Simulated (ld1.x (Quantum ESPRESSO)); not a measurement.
# Cobalt: generating and testing a PAW potential

Do these settings give a usable potential? It is generated, then checked for transferability, scattering, ghosts and hardness.

Method: ld1.x (Quantum ESPRESSO) 7.5, revPBE, scalar-relativistic.

### 1 Starting point

The settings as typed:

```json
{
  "element": "cobalt (Co, Z = 27)",
  "type": "PAW",
  "frozen core": "[Ne]",
  "valence charge": "17",
  "reference configuration": "3s2 3p6 3d7 4s1.75 4p0.25",
  "partial waves": "3s (bound): rcut 1.05, rcutus 1.30 bohr; 4s (bound): rcut 1.05, rcutus 1.30 bohr; 3p (bound): rcut 1.35, rcutus 1.50 bohr; 4p (bound): rcut 1.35, rcutus 1.50 bohr; 3d (bound): rcut 0.70, rcutus 0.95 bohr; 3d channel at 0.1 Ry: rcut 0.70, rcutus 0.95 bohr; 4f channel at 0.3 Ry: rcut 1.60, rcutus 1.80 bohr; 4f channel at 1.45 Ry: rcut 1.60, rcutus 1.80 bohr",
  "local potential": "all-electron potential smoothed inside 1.10 bohr (lloc = -1)",
  "core correction": "not asked for",
  "augmentation charge": "GAUSS, radius 0.80 bohr"
}
```

An earlier all-electron run gives the scale for the radii.

All-electron outer shells of the reference configuration (revPBE, scalar-relativistic, ld1.x):

| shell | level (eV) | outermost node (bohr) | outermost maximum (bohr) |
| --- | --- | --- | --- |
| 2s | -899.60 | 0.08 | 0.21 |
| 2p | -770.35 | – | 0.17 |
| 3s | -102.96 | 0.31 | 0.66 |
| 3p | -66.14 | 0.28 | 0.68 |
| 3d | -8.64 | – | 0.66 |
| 4s | -5.73 | 0.96 | 2.32 |
| 4p | -1.48 | 1.05 | 3.21 |

### 2 The generation run

Co.in reads:

```
 &input
   title='Co', zed=27., rel=1, dft='REVPBE', iswitch=3,
   config='[Ar] 3d7 4s1.75 4p0.25 4f-2',
   nld=4, rlderiv=1.95, eminld=-10.0, emaxld=5.0, deld=0.04
 /
 &inputp
   pseudotype=3, lpaw=.true., tm=.true., lloc=-1, rcloc=1.10,
   nlcc=.false.,
   which_augfun='GAUSS', rmatch_augfun=0.80,
   file_pseudopw='Co.UPF', file_wfcaegen='ae.wfc', file_wfcncgen='nc.wfc', file_beta='beta', file_chi='chi', file_wfcusgen='us.wfc'
 /
8
3S  1  0   2.00   0.00  1.05  1.30  0.0
4S  2  0   1.75   0.00  1.05  1.30  0.0
3P  2  1   6.00   0.00  1.35  1.50  0.0
4P  3  1   0.25   0.00  1.35  1.50  0.0
3D  3  2   7.00   0.00  0.70  0.95  0.0
3D  3  2   0.00   0.10  0.70  0.95  0.0
4F  4  3  -2.00   0.30  1.60  1.80  0.0
4F  4  3  -2.00   1.45  1.60  1.80  0.0
 &test
   configts(1)='3s2 3p6 3d7 4s1.75 4p0.25'
 /
```

Run with:

```sh
ld1.x < Co.in > Co.out
```

What the program wrote to Co.out (without the banner and most projector matrices):

```text
     Program LD1 v.7.5
     --------------------------- All-electron run ----------------------------

     Co
     scalar relativistic calculation

     atomic number is 27.00
     dft =REVPBE   lsd =0 sic =0 latt =0  beta=0.20 tr2=1.0E-14
     Exchange-correlation= REVPBE
                           (   1   4   4   4   0   0   0)
     mesh =1193 r(mesh) =  99.89935 a.u. xmin = -7.00 dx = 0.01250
     1 Ry =  13.60569312 eV, c = 137.03599908

     n l     nl                  e(Ry)          e(Ha)          e(eV)
     1 0     1S 1( 2.00)      -558.1679      -279.0840     -7594.2615
     2 0     2S 1( 2.00)       -66.1193       -33.0596      -899.5988
     2 1     2P 1( 6.00)       -56.6195       -28.3097      -770.3470
     3 0     3S 1( 2.00)        -7.5677        -3.7838      -102.9638
     3 1     3P 1( 6.00)        -4.8614        -2.4307       -66.1424
     3 2     3D 1( 7.00)        -0.6353        -0.3177        -8.6441
     4 0     4S 1( 1.75)        -0.4209        -0.2105        -5.7269
     4 1     4P 1( 0.25)        -0.1090        -0.0545        -1.4834

     final scf error:  4.1E-15 reached in  26 iterations

     Etot =   -2786.503602 Ry,   -1393.251801 Ha,  -37912.312901 eV

     Ekin =    2822.491121 Ry,    1411.245561 Ha,   38401.948040 eV
     Encl =   -6673.914483 Ry,   -3336.957242 Ha,  -90803.232386 eV
     Eh   =    1183.807729 Ry,     591.903865 Ha,   16106.524683 eV
     Exc  =    -118.887970 Ry,     -59.443985 Ha,   -1617.553239 eV

     normalization and overlap integrals

     s(1S/1S) =  1.000000  <r> =   0.0562  <r2> =    0.0042  r(max) =   0.0366
     s(2S/2S) =  1.000000  <r> =   0.2554  <r2> =    0.0770  r(max) =   0.2131
     s(2P/2P) =  1.000000  <r> =   0.2249  <r2> =    0.0621  r(max) =   0.1723
     s(3S/3S) =  1.000000  <r> =   0.7735  <r2> =    0.6910  r(max) =   0.6648
     s(3P/3P) =  1.000000  <r> =   0.8160  <r2> =    0.7861  r(max) =   0.6816
     s(3D/3D) =  1.000000  <r> =   1.0672  <r2> =    1.5410  r(max) =   0.6648
     s(4S/4S) =  1.000000  <r> =   2.8744  <r2> =    9.6528  r(max) =   2.3202
     s(4P/4P) =  1.000000  <r> =   4.4599  <r2> =   24.3808  r(max) =   3.2113

     ------------------------ End of All-electron run ------------------------

     --------------------- Generating PAW atomic setup --------------------

      Generating local potential from pseudized AE potential:
      Matching radius rcloc =   1.1000

      Local pseudo, rcloc= 1.110 Estimated cut-off energy=    20.18 Ry

      Computing core charge for PAW:

       r > 0.37 : true rho core
       r < 0.37 : rho core = a sin(br)/r    a=  55.28  b=   7.11

      Integrated core pseudo-charge :   3.90
      Wfc-us  3S rcutus= 1.289  Estimated cut-off energy=    32.61 Ry
      Wfc-us  4S rcutus= 1.289  Estimated cut-off energy=    66.58 Ry
      Wfc-us  3P rcutus= 1.498  Estimated cut-off energy=    38.17 Ry
      Wfc-us  4P rcutus= 1.498  Estimated cut-off energy=    72.26 Ry
      Wfc-us  3D rcutus= 0.955  Estimated cut-off energy=   124.26 Ry
      Wfc-us  3D rcutus= 0.955  Estimated cut-off energy=   126.93 Ry
      Wfc-us  4F rcutus= 1.785  Estimated cut-off energy=    43.61 Ry
      Wfc-us  4F rcutus= 1.785  Estimated cut-off energy=    44.46 Ry

     Required augmentation: GAUSS   radius:    0.800000
     Message from routine us2paw:
     GAUSS augmentation functions are ususally harder than BESSEL; use BESSEL instead unless you have discontinuity in local potential

     Estimated PAW energy = -376.331140 Ryd

     The PAW screened D coefficients
     7.19579     3.90474     0.00000     0.00000     0.00000     0.00000
     0.00000     0.00000
     3.90474     1.49469     0.00000     0.00000     0.00000     0.00000
     0.00000     0.00000
     0.00000     0.00000    -2.71792     0.49611     0.00000     0.00000
     0.00000     0.00000
     0.00000     0.00000     0.49611     0.00243     0.00000     0.00000
     0.00000     0.00000
     0.00000     0.00000     0.00000     0.00000    -2.80124    -1.93540
     0.00000     0.00000
     0.00000     0.00000     0.00000     0.00000    -1.93540    -1.33498
     0.00000     0.00000
     0.00000     0.00000     0.00000     0.00000     0.00000     0.00000
    -0.00643    -0.00842
     0.00000     0.00000     0.00000     0.00000     0.00000     0.00000
    -0.00842    -0.00913

     The PAW descreened D coefficients (US)
     1.94187    -1.04161     0.00000     0.00000     0.00000     0.00000
     0.00000     0.00000
    -1.04161    -1.10463     0.00000     0.00000     0.00000     0.00000
     0.00000     0.00000
     0.00000     0.00000    10.49867    -1.82250     0.00000     0.00000
     0.00000     0.00000
     0.00000     0.00000    -1.82250    -2.12827     0.00000     0.00000
     0.00000     0.00000
     0.00000     0.00000     0.00000     0.00000     1.02478     0.81818
     0.00000     0.00000
     0.00000     0.00000     0.00000     0.00000     0.81818     0.64583
     0.00000     0.00000
     0.00000     0.00000     0.00000     0.00000     0.00000     0.00000
    -0.09433    -0.07393
     0.00000     0.00000     0.00000     0.00000     0.00000     0.00000
    -0.07393    -0.04694

     ------------------- End of pseudopotential generation -------------------

     [... the all-electron block is printed once more ...]


     Computing logarithmic derivative in   1.95998
     Computing logarithmic derivative in   1.95998
     Computing the partial wave expansion
     R is outside the sphere for l=    0 j= 0.00
     R is outside the sphere for l=    0 j= 0.00
     R is outside the sphere for l=    1 j= 0.00
     R is outside the sphere for l=    1 j= 0.00
     R is outside the sphere for l=    2 j= 0.00
     R is outside the sphere for l=    2 j= 0.00
     R is outside the sphere for l=    3 j= 0.00
     R is outside the sphere for l=    3 j= 0.00

     ---------------------- Testing the pseudopotential ----------------------

     Co
     scalar relativistic calculation

     atomic number is 27.00   valence charge is 17.00
     dft = SLA  PW   REVX PBC   lsd =0 sic =0 latt =0  beta=0.20 tr2=1.0E-14
     mesh =1193 r(mesh) =  99.89935 xmin = -7.00 dx = 0.01250

     n l     nl             e AE (Ry)        e PS (Ry)    De AE-PS (Ry)
     1 0     3S   1( 2.00)       -7.56770       -7.56765       -0.00005
     2 1     3P   1( 6.00)       -4.86137       -4.86133       -0.00004
     3 2     3D   1( 7.00)       -0.63533       -0.63530       -0.00003
     2 0     4S   1( 1.75)       -0.42092       -0.42091       -0.00001
     3 1     4P   1( 0.25)       -0.10903       -0.10903       -0.00000

     eps = 9.8E-16  iter =  8

     Etot =   -2786.503602 Ry,   -1393.251801 Ha,  -37912.312901 eV
     Etotps =  -376.331151 Ry,    -188.165575 Ha,   -5120.246150 eV

     Ekin =     327.259871 Ry,     163.629936 Ha,    4452.597377 eV
     Encl =    -835.266334 Ry,    -417.633167 Ha,  -11364.377414 eV
     Ehrt =     250.563427 Ry,     125.281714 Ha,    3409.089098 eV
     Ecxc =    -118.888115 Ry,     -59.444058 Ha,   -1617.555211 eV

     ---------------------- End of pseudopotential test ----------------------
```

It took 1.8 s on 1 thread, shared host. This counts the later configuration tests of the new file too.

Partial waves on a coarse radial grid (AE all-electron, PS pseudo):

```
r (bohr)    4p AE    4p PS
   0.090  -0.0852   0.0243
   0.180  -0.0845   0.0916
   0.270  -0.0074   0.1867
   0.360   0.0773   0.2881
   0.450   0.1376   0.3738
   0.540   0.1665   0.4256
   0.630   0.1679   0.4336
   0.720   0.1487   0.3975
   0.810   0.1160   0.3256
   0.900   0.0751   0.2320
   0.990   0.0302   0.1325
   1.080  -0.0161   0.0400
   1.170  -0.0618  -0.0376
   1.260  -0.1060  -0.0988
   1.350  -0.1478  -0.1468
   1.440  -0.1870  -0.1870
   1.530  -0.2233  -0.2233
   1.620  -0.2567  -0.2567
   1.710  -0.2873  -0.2873
   1.800  -0.3151  -0.3151
   1.890  -0.3403  -0.3403
   1.980  -0.3630  -0.3630
   2.070  -0.3834  -0.3834
   2.160  -0.4015  -0.4015
   2.250  -0.4175  -0.4175
   2.340  -0.4315  -0.4315
```

### 3 Testing the new file in other configurations

Co.test.in reads:

```
 &input
   title='Co', zed=27., rel=1, dft='REVPBE', iswitch=2,
   config='[Ar] 3d7 4s1.75 4p0.25 4f-2'
 /
 &test
   file_pseudo='Co.UPF', nconf=8,
   configts(1)='3s2 3p6 3d7 4s1.75 4p0.25',
   configts(2)='3s2 3p6 3d7 4s2 4p0',
   configts(3)='3s2 3p6 3d7 4s1 4p0',
   configts(4)='3s2 3p6 3d7 4s0 4p0',
   configts(5)='3s2 3p6 3d8 4s1 4p0',
   configts(6)='3s2 3p6 3d5 4s0 4p0',
   configts(7)='3s2 3p6 3d7 4s1 4p1',
   configts(8)='3s2 3p5 3d7 4s2 4p0'
 /
```

Run with:

```sh
ld1.x < Co.test.in > Co.test.out
```

Co.test.out, the pseudopotential blocks, each with the warnings that came before it:

```text
     ---------------------- Testing the pseudopotential ----------------------

     Co
     scalar relativistic calculation

     atomic number is 27.00   valence charge is 17.00
     dft =SLA  PW   REVX PBC   lsd =0 sic =0 latt =0  beta=0.20 tr2=1.0E-14
     mesh =1193 r(mesh) =  99.89935 xmin = -7.00 dx = 0.01250

     n l     nl             e AE (Ry)        e PS (Ry)    De AE-PS (Ry)
     1 0     3S   1( 2.00)       -7.56770       -7.56765       -0.00005
     2 1     3P   1( 6.00)       -4.86137       -4.86133       -0.00004
     3 2     3D   1( 7.00)       -0.63533       -0.63530       -0.00003
     2 0     4S   1( 1.75)       -0.42092       -0.42091       -0.00001
     3 1     4P   1( 0.25)       -0.10903       -0.10903       -0.00000

     eps = 1.0E-15  iter =  8

     Etot =   -2786.503602 Ry,   -1393.251801 Ha,  -37912.312900 eV
     Etotps =  -376.331151 Ry,    -188.165575 Ha,   -5120.246150 eV

     Ekin =     327.259871 Ry,     163.629936 Ha,    4452.597377 eV
     Encl =    -835.266334 Ry,    -417.633167 Ha,  -11364.377414 eV
     Ehrt =     250.563427 Ry,     125.281714 Ha,    3409.089098 eV
     Ecxc =    -118.888115 Ry,     -59.444058 Ha,   -1617.555211 eV

     ---------------------- End of pseudopotential test ----------------------

     ---------------------- Testing the pseudopotential ----------------------

     Co
     [...]
     n l     nl             e AE (Ry)        e PS (Ry)    De AE-PS (Ry)
     1 0     3S   1( 2.00)       -7.53019       -7.53074        0.00054
     2 1     3P   1( 6.00)       -4.82374       -4.82363       -0.00010
     3 2     3D   1( 7.00)       -0.59870       -0.59901        0.00031
     2 0     4S   1( 2.00)       -0.39707       -0.39702       -0.00005
     3 1     4P   1( 0.00)       -0.09181       -0.09193        0.00012

     eps = 3.4E-15  iter = 14

     Etot =   -2786.580688 Ry,   -1393.290344 Ha,  -37913.361707 eV
     Etotps =  -376.408229 Ry,    -188.204115 Ha,   -5121.294853 eV
     dEtot_ae =      -0.077086 Ry
     dEtot_ps =      -0.077078 Ry,   Delta E=      -0.000008 Ry

     [...]
     ---------------------- End of pseudopotential test ----------------------

     ---------------------- Testing the pseudopotential ----------------------

     Co
     [...]
     n l     nl             e AE (Ry)        e PS (Ry)    De AE-PS (Ry)
     1 0     3S   1( 2.00)       -8.17609       -8.17579       -0.00029
     2 1     3P   1( 6.00)       -5.47078       -5.47080        0.00002
     3 2     3D   1( 7.00)       -1.23997       -1.23981       -0.00017
     2 0     4S   1( 1.00)       -0.92811       -0.92812        0.00001
     3 1     4P   1( 0.00)       -0.54221       -0.54356        0.00134

     eps = 2.5E-15  iter = 12

     Etot =   -2785.924136 Ry,   -1392.962068 Ha,  -37904.428860 eV
     Etotps =  -375.751627 Ry,    -187.875814 Ha,   -5112.361331 eV
     dEtot_ae =       0.579466 Ry
     dEtot_ps =       0.579523 Ry,   Delta E=      -0.000057 Ry

     [...]
     ---------------------- End of pseudopotential test ----------------------

     ---------------------- Testing the pseudopotential ----------------------

     Co
     [...]
     n l     nl             e AE (Ry)        e PS (Ry)    De AE-PS (Ry)
     1 0     3S   1( 2.00)       -8.92772       -8.92672       -0.00100
     2 1     3P   1( 6.00)       -6.22294       -6.22289       -0.00005
     3 2     3D   1( 7.00)       -1.98036       -1.97973       -0.00063
     2 0     4S   1( 0.00)       -1.52786       -1.52790        0.00004
     3 1     4P   1( 0.00)       -1.07504       -1.08452        0.00948  !

     eps = 3.7E-15  iter = 16

     Etot =   -2784.702616 Ry,   -1392.351308 Ha,  -37887.809230 eV
     Etotps =  -374.529962 Ry,    -187.264981 Ha,   -5095.739729 eV
     dEtot_ae =       1.800987 Ry
     dEtot_ps =       1.801189 Ry,   Delta E=      -0.000202 Ry

     [...]
     ---------------------- End of pseudopotential test ----------------------

     ---------------------- Testing the pseudopotential ----------------------

     Co
     [...]
     n l     nl             e AE (Ry)        e PS (Ry)    De AE-PS (Ry)
     1 0     3S   1( 2.00)       -7.17569       -7.17254       -0.00316
     2 1     3P   1( 6.00)       -4.47943       -4.48171        0.00229
     3 2     3D   1( 8.00)       -0.30591       -0.30488       -0.00102
     2 0     4S   1( 1.00)       -0.31476       -0.31548        0.00072
     3 1     4P   1( 0.00)       -0.05802       -0.06949        0.01148  !

     eps = 1.5E-15  iter = 25

     Etot =   -2786.670097 Ry,   -1393.335049 Ha,  -37914.578182 eV
     Etotps =  -376.496507 Ry,    -188.248253 Ha,   -5122.495936 eV
     dEtot_ae =      -0.166495 Ry
     dEtot_ps =      -0.165356 Ry,   Delta E=      -0.001139 Ry

     [...]
     ---------------------- End of pseudopotential test ----------------------

     Warning: n=3, l=1 expected 1 nodes, found 2
     ---------------------- Testing the pseudopotential ----------------------

     Co
     [...]
     n l     nl             e AE (Ry)        e PS (Ry)    De AE-PS (Ry)
     1 0     3S   1( 2.00)      -11.95614      -12.01497        0.05883  !
     2 1     3P   1( 6.00)       -9.21185       -9.22880        0.01695  !
     3 2     3D   1( 5.00)       -4.84063       -4.88824        0.04761  !
     2 0     4S   1( 0.00)       -3.32166       -3.32913        0.00747  !
     3 1     4P   1( 0.00)       -2.68270       -3.13483        0.45214  !

     eps = 8.7E-15  iter = 16

     Etot =   -2778.013746 Ry,   -1389.006873 Ha,  -37796.802515 eV
     Etotps =  -367.807514 Ry,    -183.903757 Ha,   -5004.276161 eV
     dEtot_ae =       8.489857 Ry
     dEtot_ps =       8.523637 Ry,   Delta E=      -0.033780 Ry

     [...]
     ---------------------- End of pseudopotential test ----------------------

     ---------------------- Testing the pseudopotential ----------------------

     Co
     [...]
     n l     nl             e AE (Ry)        e PS (Ry)    De AE-PS (Ry)
     1 0     3S   1( 2.00)       -7.66761       -7.66058       -0.00702  !
     2 1     3P   1( 6.00)       -4.96161       -4.95405       -0.00755  !
     3 2     3D   1( 7.00)       -0.73221       -0.72654       -0.00567  !
     2 0     4S   1( 1.00)       -0.48131       -0.48006       -0.00124
     3 1     4P   1( 1.00)       -0.15226       -0.15190       -0.00036

     eps = 9.5E-15  iter = 25

     Etot =   -2786.262795 Ry,   -1393.131398 Ha,  -37909.036550 eV
     Etotps =  -376.090531 Ry,    -188.045266 Ha,   -5116.972356 eV
     dEtot_ae =       0.240807 Ry
     dEtot_ps =       0.240619 Ry,   Delta E=       0.000188 Ry

     [...]
     ---------------------- End of pseudopotential test ----------------------

     ---------------------- Testing the pseudopotential ----------------------

     Co
     [...]
     n l     nl             e AE (Ry)        e PS (Ry)    De AE-PS (Ry)
     1 0     3S   1( 2.00)       -8.75237       -8.75373        0.00136
     2 1     3P   1( 5.00)       -6.03086       -6.03103        0.00017
     3 2     3D   1( 7.00)       -1.72970       -1.72986        0.00016
     2 0     4S   1( 2.00)       -1.06933       -1.06944        0.00011
     3 1     4P   1( 0.00)       -0.63330       -0.69829        0.06500  !

     eps = 2.3E-15  iter = 22

     Etot =   -2781.177552 Ry,   -1390.588776 Ha,  -37839.848297 eV
     Etotps =  -371.003256 Ry,    -185.501628 Ha,   -5047.756447 eV
     dEtot_ae =       5.326050 Ry
     dEtot_ps =       5.327895 Ry,   Delta E=      -0.001845 Ry

     [...]
     ---------------------- End of pseudopotential test ----------------------
```

Excitation and ionisation energies from 3s2 3p6 3d7 4s1.75 4p0.25, with the error of the potential. A star marks tests that logged a warning.

| valence configuration | charge | ΔE all-electron (eV) | error AE − PS (meV) |
| --- | --- | --- | --- |
| 3s2 3p6 3d7 4s2 4p0 | 0 | -1.049 | -0.1 |
| 3s2 3p6 3d7 4s1 4p0 | +1 | 7.884 | -0.8 |
| 3s2 3p6 3d7 4s0 4p0 | +2 | 24.504 | -2.7 |
| 3s2 3p6 3d8 4s1 4p0 | 0 | -2.265 | -15 |
| 3s2 3p6 3d5 4s0 4p0 * | +4 | 115.510 | -460 |
| 3s2 3p6 3d7 4s1 4p1 | 0 | 3.276 | +2.6 |
| 3s2 3p5 3d7 4s2 4p0 | +1 | 72.465 | -25 |

### 4 Does it scatter like the atom?

Taken from the files of the generation run. The phase is arctan(r·u′/u) with u = r·R, unwrapped, with energies in Ry. A pole is an energy at which the radial function vanishes at the test radius. The pseudo phase is shifted by a multiple of π to meet the all-electron one at the reference energy. Levels narrower than the energy grid can be missing from the poles. Left out: p, f, where the overlap operator is not positive , so their phases aren't trusted. The last column is the largest difference on the grid between −1 and +1 Ry.

| channel | radius (bohr) | reference (Ry) | poles AE | poles PS | window around the reference with phases within 0.05 rad (Ry) | largest difference near zero (rad) |
| --- | --- | --- | --- | --- | --- | --- |
| s | 1.96 | -0.42 | -7.51, 4.75 | -7.51, 4.76 | the whole range | 0.000 |
| d | 1.96 | -0.64 | -0.25 | -0.25 | the whole range | 0.000 |

Phases (rad) along the scan:

```
E (Ry)    s AE    s PS    d AE    d PS
-10.00   1.391   1.391   1.411   1.411
 -9.52   1.383   1.383   1.407   1.407
 -9.04   1.374   1.374   1.403   1.403
 -8.56   1.361   1.361   1.399   1.399
 -8.08   1.330   1.330   1.394   1.394
 -7.60  -0.924  -0.923   1.388   1.388
 -7.12  -1.735  -1.735   1.382   1.382
 -6.64  -1.766  -1.766   1.376   1.376
 -6.16  -1.783  -1.783   1.368   1.368
 -5.68  -1.798  -1.798   1.360   1.360
 -5.20  -1.814  -1.814   1.351   1.351
 -4.72  -1.831  -1.831   1.339   1.339
 -4.24  -1.850  -1.850   1.326   1.326
 -3.76  -1.874  -1.874   1.310   1.310
 -3.28  -1.903  -1.903   1.290   1.290
 -2.80  -1.939  -1.939   1.264   1.264
 -2.32  -1.988  -1.988   1.225   1.225
 -1.84  -2.057  -2.057   1.160   1.160
 -1.36  -2.159  -2.159   1.010   1.010
 -0.88  -2.325  -2.325   0.172   0.172
 -0.40  -2.619  -2.619  -1.455  -1.455
  0.08  -3.121  -3.121  -1.704  -1.704
  0.56  -3.702  -3.701  -1.810  -1.810
  1.04  -4.092  -4.092  -1.895  -1.895
  1.52  -4.311  -4.310  -1.989  -1.989
  2.00  -4.440  -4.440  -2.117  -2.117
  2.48  -4.524  -4.524  -2.323  -2.324
  2.96  -4.583  -4.583  -2.696  -2.698
  3.44  -4.628  -4.628  -3.300  -3.303
  3.92  -4.664  -4.663  -3.860  -3.862
  4.40  -4.693  -4.693  -4.182  -4.183
  4.88  -4.719  -4.718  -4.359  -4.360
```

### 5 Cutoff and ghost test in a Bessel basis

A separate test, outside the generator: the pseudo-atom's Hamiltonian at the reference potential is diagonalised in spherical Bessel functions j_l(qr) that vanish at 20 bohr, with q² up to the cutoff.

No cutoffs are read. The overlap operator is not positive in p, f (lowest eigenvalue -30.095), so the test is not defined there. The ghost test is not conclusive.

### 6 Results

| quantity | value |
| --- | --- |
| cutoffs | not determined |
| bound ghosts | not determined |
| largest test error (AE − PS) | -460 meV, for 3s2 3p6 3d5 4s0 4p0 (this test logged a warning) |
| largest phase difference near zero energy, channels read | 0.000 rad |
| lowest eigenvalue of the overlap (Bessel basis) | -30.095 (p) |

The overlap operator is not positive definite in p, f, so a plane-wave run would break down once the basis is large enough. By total energies transferability is poor: the largest error is 460 meV on 115.5 eV, for 3s2 3p6 3d5 4s0 4p0. That test lies far up in energy; among those under 40 eV, nearer to bonding, the largest error is 15 meV. No cutoffs are read. Ghosts could not be judged. Near zero energy the phases of the channels with partial waves that could be evaluated agree within 0.001 rad. All of this concerns the isolated atom, not yet a solid.
